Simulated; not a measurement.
# Li3Mo4S8: the cost of one run

Method: DFT PBEsol, plane waves, PAW, scalar-relativistic, no spin polarisation.

## Step 1: Starting point

The cell holds 15 atoms (Li3Mo4S8): a = 6.402 Å, b = 6.805 Å, c = 6.938 Å, α = 61.09°, β = 89.90°, γ = 89.80°.

As a file:

```xyz
15
Lattice="6.4022 0.0000 0.0000 0.0239 6.8054 0.0000 0.0119 3.3537 6.0739" Properties=species:S:1:pos:R:3 pbc="T T T"
Li    0.0786    4.2527    1.7624
Li    6.3594    5.9064    4.3115
Li    0.1606    7.6149    1.5797
Mo    3.2170    4.0515    1.2769
Mo    3.2210    6.1075    4.7970
Mo    3.2083    9.1267    4.9065
Mo    3.2298    1.0324    1.1674
S     4.9596    2.5769    0.4165
S     1.4785    7.5822    5.6574
S     4.7997    5.9171    0.6363
S     1.6383    4.2420    5.4376
S     4.4857    4.1740    3.5881
S     1.9524    5.9851    2.4858
S     4.6262    7.6778    3.4552
S     1.8118    2.4813    2.6187
```

## Step 2: Run 1

160 steps of 1 fs under a Nosé-Hoover thermostat at 700 K.

The input, input.yaml:

```yaml
accuracy: low
crystal:
  lattice:
    - [6.402216, 0.0, 0.0]
    - [0.023934, 6.805365, 0.0]
    - [0.01191, 3.35371, 6.073888]
  atoms:
    - { symbol: Li, position: [0.00994, 0.481909, 0.290165] }
    - { symbol: Li, position: [0.99006, 0.518091, 0.709835] }
    - { symbol: Li, position: [0.020896, 0.990786, 0.260081] }
    - { symbol: Mo, position: [0.500255, 0.491742, 0.210233] }
    - { symbol: Mo, position: [0.499745, 0.508258, 0.789767] }
    - { symbol: Mo, position: [0.49609, 0.943019, 0.807797] }
    - { symbol: Mo, position: [0.50391, 0.056981, 0.192203] }
    - { symbol: S, position: [0.773248, 0.344861, 0.068566] }
    - { symbol: S, position: [0.226752, 0.655139, 0.931434] }
    - { symbol: S, position: [0.746448, 0.817849, 0.104764] }
    - { symbol: S, position: [0.253552, 0.182151, 0.895236] }
    - { symbol: S, position: [0.698337, 0.322222, 0.59074] }
    - { symbol: S, position: [0.301663, 0.677778, 0.40926] }
    - { symbol: S, position: [0.718371, 0.847862, 0.568865] }
    - { symbol: S, position: [0.281629, 0.152138, 0.431135] }
basis:
  ecutwfc: 420.0
kpoints:
  mp_grid: { grid: [2, 2, 2] }
hamiltonian:
  xc: pbesol
scf:
  occupations: { method: fermi_dirac, width: 0.05 }
  lower_state_search: "off"
md:
  timestep: 1
  n_steps: 160
  ensemble: nvt_nose_hoover
  temperature: 700.0
  initial_velocities: maxwell_boltzmann
  seed: 914795
  nose_hoover: { tau: 200.0, chain_length: 5 }
```

The run is started by

```bash
dft run input.yaml --threads 1 --pin off --max-ram 3072MiB --backend cpu --events-out ev --progress --plain --runs-dir out
```

What time and memory should one allow on 1 thread of Arm Neoverse V2, shared host?

About 11 min, with a peak of 0.68 GiB.
